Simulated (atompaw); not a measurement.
**Gallium: generating and testing a PAW (atompaw) potential**

Do these settings give a usable potential? It is generated, then checked for scattering, ghosts and hardness.

Program: atompaw 4.2.0.5. Reference atom: LDA (PW92), scalar-relativistic, spherical and spin-unpolarised. All values are calculated.

### Step 1. Settings

The settings as typed:

```
element                 : gallium (Ga, Z = 31)
type                    : PAW
frozen core             : [Ar]
valence charge          : 13
reference configuration : 3d10 4s2 4p1
partial waves           : 4s (bound): rc 2.65 bohr; 4s channel at 3.2 Ry: rc 2.65 bohr; 4p (bound): rc 2.65 bohr; 4p channel at 4.4 Ry: rc 2.65 bohr; 3d (bound): rc 1.00 bohr; 3d channel at -0.9 Ry: rc 1.00 bohr
local potential         : bessel scheme, radius 2.40 bohr
core correction         : smooth core density matched at 2.45 bohr
augmentation charge     : sinc compensation charge, radius 2.20 bohr; PAW radius 2.65 bohr; waves and projectors: custom rrkj gramschmidtortho
```

The outer shells as boxes (Hund's rule for the drawing; the calculation is spin-unpolarised):

```
[Ar] core
3d [↑↓][↑↓][↑↓][↑↓][↑↓]
4s [↑↓]
4p [↑ ][  ][  ]
```

### Step 2. Generating the potential

Input file Ga.input:

```
Ga 31
LDA-PW scalarrelativistic loggrid 1500 logderivrange -3 5 201
4 4 3 0 0 0
4 1 1
0 0 0
c
c
c
v
c
c
v
v
2
2.65 2.20 2.40 2.45
y
3.2
n
y
4.4
n
y
-0.9
n
custom rrkj gramschmidtortho sinc
bessel
2.65
2.65
2.65
2.65
1.00
1.00
PWSCFOUT
UPFDX 0.0125d0 UPFXMIN -7.d0 UPFZMESH 31.d0
END
```

On the command line:

```
$ atompaw < Ga.input > Ga.log
```

Output in the file Ga (summary file):

```text
 Completed calculations for Ga (AE)

 Exchange-correlation type: LDA, Perdew-Wang correlation

 Radial integration grid is logarithmic 
 r0 =   2.7104631E-04 h =   8.4024356E-03   n =      1500 rmax =   8.0000000E+01

 Scalar relativistic calculation

 AEatom converged in  46 iterations
   nz     =  31.00
   delta  =       9.707675612396E-16

 All Electron Orbital energies:         
  n  l      occupancy      energy
  1  0      2.0000000E+00 -7.5047108E+02
  2  0      2.0000000E+00 -9.2612684E+01
  3  0      2.0000000E+00 -1.0836287E+01
  4  0      2.0000000E+00 -6.7400126E-01
  2  1      6.0000000E+00 -8.0716808E+01
  3  1      6.0000000E+00 -7.2513221E+00
  4  1      1.0000000E+00 -2.0087905E-01
  3  2      1.0000000E+01 -1.4263954E+00

 Total energy
   Total                    :    -3882.24393082663619

 ---
 Completed calculations for Ga (SC)

 Exchange-correlation type: LDA, Perdew-Wang correlation

 Radial integration grid is logarithmic 
 r0 =   2.7104631E-04 h =   8.4024356E-03   n =      1500 rmax =   8.0000000E+01

 Scalar relativistic calculation

 SCatom converged in   2 iterations
   nz     =  31.00
   delta  =       3.955034725459E-17

 Valence Electron Orbital energies:         
  n  l      occupancy      energy
   4  0      2.0000000E+00 -6.7400126E-01
   4  1      1.0000000E+00 -2.0087905E-01
   3  2      1.0000000E+01 -1.4263954E+00

 Total energy
   Total                    :    -3882.24393083119139
   Valence                  :     -272.10813411658319

 PAW parameters: 
       lmax =            2
         rc =    2.6616381900736852     
        irc =         1095
   rc_shape =    2.2123770706527006     
    rc_vloc =    2.4063275908263626     
    rc_core =    2.4677625121487390     
   Vloc: truncated form - Vps(r)=A.sin(qr)/r for r<rc
   Projector type: RRKJ pseudization + Gram-Schmidt ortho.
   Sinc^2 compensation charge shape zeroed at   2.2124E+00

 Number of basis functions     6
 No.   n  nodes  l      Energy         Cp coeff         Occ
  1    4    3    0   -0.6740013E+00  0.1000000E+01  0.2000000E+01
  2  999    4    0    0.3200000E+01  0.4284882E+00  0.0000000E+00
  3    4    2    1   -0.2008790E+00  0.1000000E+01  0.1000000E+01
  4  999    3    1    0.4400000E+01 -0.2402697E+01  0.0000000E+00
  5    3    0    2   -0.1426395E+01  0.1000000E+01  0.1000000E+02
  6  999    1    2   -0.9000000E+00  0.1313677E-01  0.0000000E+00

 Eigenvalues of overlap operator (in the basis of projectors):
    1        4.65525983E-02
    2        1.25923309E-01
    3        4.31365182E-01
    4        6.70761626E-01
    5        5.76148419E+00
    6        1.15101886E+02

 Orbital leakage outside PAW augmentation regions
   orb  is_core?  %out_of_sphere
   1 0    T           0.00
   2 0    T           0.00
   3 0    T           0.00
   4 0    F          30.49
   2 1    T          -0.00
   3 1    T           0.00
   4 1    F          63.14
   3 2    F           0.47

 Summary of PAW energies
   Total valence energy     :   -272.10813703526344
   Smooth energy            :     98.42142923963117
   One center               :   -370.52956627489459
   Smooth kinetic           :     99.23682937737706
   Vloc energy              :     10.27317295469978
   Smooth exch-corr         :    -12.68206924380302
   One-center xc            :   -132.52848605964488
```

Run time: 4.3 s. Hardware: 1 thread of AMD EPYC 9R45, shared host.

Partial waves on a coarse radial grid (AE all-electron, PS pseudo):

| r (bohr) | 3d AE | 3d PS | 4s AE | 4s PS |
| --- | --- | --- | --- | --- |
| 0.102 | 0.1500 | 0.0123 | 0.1385 | 0.0818 |
| 0.204 | 0.5241 | 0.0896 | 0.1303 | 0.1625 |
| 0.306 | 0.8480 | 0.2593 | -0.1128 | 0.2411 |
| 0.408 | 1.0317 | 0.4946 | -0.2821 | 0.3165 |
| 0.510 | 1.0935 | 0.7297 | -0.3163 | 0.3878 |
| 0.612 | 1.0763 | 0.8960 | -0.2499 | 0.4542 |
| 0.713 | 1.0165 | 0.9578 | -0.1302 | 0.5144 |
| 0.815 | 0.9362 | 0.9282 | 0.0111 | 0.5690 |
| 0.917 | 0.8494 | 0.8497 | 0.1520 | 0.6170 |
| 1.019 | 0.7635 | 0.7635 | 0.2810 | 0.6580 |
| 1.121 | 0.6821 | 0.6821 | 0.3930 | 0.6920 |
| 1.223 | 0.6070 | 0.6070 | 0.4862 | 0.7189 |
| 1.325 | 0.5387 | 0.5387 | 0.5610 | 0.7390 |
| 1.427 | 0.4772 | 0.4772 | 0.6185 | 0.7525 |
| 1.529 | 0.4223 | 0.4223 | 0.6608 | 0.7598 |
| 1.631 | 0.3734 | 0.3734 | 0.6896 | 0.7614 |
| 1.733 | 0.3301 | 0.3301 | 0.7071 | 0.7578 |
| 1.835 | 0.2916 | 0.2916 | 0.7149 | 0.7497 |
| 1.937 | 0.2576 | 0.2576 | 0.7146 | 0.7376 |
| 2.038 | 0.2278 | 0.2278 | 0.7080 | 0.7224 |
| 2.140 | 0.2012 | 0.2012 | 0.6959 | 0.7043 |
| 2.242 | 0.1778 | 0.1778 | 0.6796 | 0.6840 |
| 2.344 | 0.1570 | 0.1570 | 0.6601 | 0.6620 |
| 2.446 | 0.1387 | 0.1387 | 0.6380 | 0.6386 |
| 2.548 | 0.1225 | 0.1225 | 0.6142 | 0.6143 |
| 2.650 | 0.1082 | 0.1082 | 0.5891 | 0.5891 |

### Step 3. Logarithmic derivatives

Taken from the files of the generation run. The phase is arctan(r·u′/u) with u = r·R, unwrapped, with energies in Ry. A pole is an energy at which the radial function vanishes at the test radius. The pseudo phase is shifted by a multiple of π to meet the all-electron one at the reference energy. Levels narrower than the energy grid can be missing from the poles. The last column is the largest difference on the grid between −1 and +1 Ry.

```tsv
channel	radius (bohr)	reference (Ry)	poles AE	poles PS	window around the reference with phases within 0.05 rad (Ry)	largest difference near zero (rad)
s	2.66	-0.67	0.31	0.29	the whole range	0.005
p	2.66	-0.20	1.36	1.34	the whole range	0.003
d	2.66	-1.43	-1.40, 3.27	-1.40, 3.42	below 4.7	0.012
```

Phases (rad) along the scan:

| E (Ry) | d AE | d PS | p AE | p PS |
| --- | --- | --- | --- | --- |
| -3.00 | 1.358 | 1.358 | 1.330 | 1.328 |
| -2.52 | 1.338 | 1.338 | 1.302 | 1.300 |
| -2.04 | 1.307 | 1.307 | 1.261 | 1.259 |
| -1.56 | 1.174 | 1.174 | 1.196 | 1.193 |
| -1.08 | -1.834 | -1.834 | 1.071 | 1.068 |
| -0.60 | -1.911 | -1.911 | 0.741 | 0.739 |
| -0.12 | -2.009 | -2.008 | -0.373 | -0.373 |
| 0.36 | -2.197 | -2.196 | -1.207 | -1.210 |
| 0.84 | -2.698 | -2.687 | -1.451 | -1.454 |
| 1.32 | -3.761 | -3.733 | -1.563 | -1.567 |
| 1.80 | -4.325 | -4.307 | -1.637 | -1.642 |
| 2.28 | -4.534 | -4.519 | -1.702 | -1.707 |
| 2.76 | -4.639 | -4.625 | -1.774 | -1.779 |
| 3.24 | -4.709 | -4.692 | -1.877 | -1.882 |
| 3.72 | -4.764 | -4.743 | -2.070 | -2.075 |
| 4.20 | -4.818 | -4.788 | -2.601 | -2.603 |
| 4.68 | -4.880 | -4.833 | -3.725 | -3.729 |

### Step 4. Plane-wave convergence, by spherical Bessel functions

A separate test, outside the generator: the pseudo-atom's Hamiltonian at the reference potential is diagonalised in spherical Bessel functions j_l(qr) that vanish at 20 bohr, with q² up to the cutoff.

All-electron valence levels (Ry): 4s -0.6740, 4p -0.2009, 3d -1.4264. The lowest levels of each channel (Ry) by cutoff; the last column sums, over occupied levels, occupation times the distance from the level at 400 Ry. A positive value at high cutoff is not a bound level.

| cutoff (Ry) | s #1 | p #1 | d #1 | f #1 | Σ f·Δε (mRy) |
| --- | --- | --- | --- | --- | --- |
| 8 | -0.6740 | -0.2003 | 0.0494 | 0.1046 | 14758.6 |
| 21 | -0.6740 | -0.2009 | 0.0474 | 0.1046 | 14738.7 |
| 50 | -0.6740 | -0.2009 | -0.8583 | 0.1046 | 5681.4 |
| 90 | -0.6740 | -0.2009 | -1.4149 | 0.1046 | 115.4 |
| 160 | -0.6740 | -0.2009 | -1.4259 | 0.1046 | 5.3 |
| 180 | -0.6740 | -0.2009 | -1.4262 | 0.1046 | 2.0 |
| 260 | -0.6740 | -0.2009 | -1.4264 | 0.1046 | 0.5 |
| 350 | -0.6740 | -0.2009 | -1.4264 | 0.1046 | 0.1 |
| 400 | -0.6740 | -0.2009 | -1.4264 | 0.1046 | 0.0 |

The sum stays within 10 mRy from 160 Ry and within 1 mRy from 260 Ry. The sum leaves out empty levels, which can need more. Ghost test: no level below the all-electron spectrum of its channel (s, p, d, f tested).

### Step 5. Outcome

```
                                                quantity                     value
               cutoffs for 10 and 1 mRy, occupied levels         160 Ry and 260 Ry
                                            bound ghosts                none found
largest phase difference near zero energy, channels read                 0.012 rad
         lowest eigenvalue of the overlap (Bessel basis)                 0.286 (s)
        share of valence orbitals outside the PAW sphere  4s 30 %, 4p 63 %, 3d 0 %
                                                UPF file                   written
```

**Reading.** It counts as very hard, with 160 Ry needed at the looser tolerance. The slowest occupied level is 3d: taken alone it needs 160 Ry to come within 1 mRy, against 8 Ry for 4p. No bound ghost shows below the valence levels. Near zero energy the phases of the channels with partial waves agree within 0.012 rad.
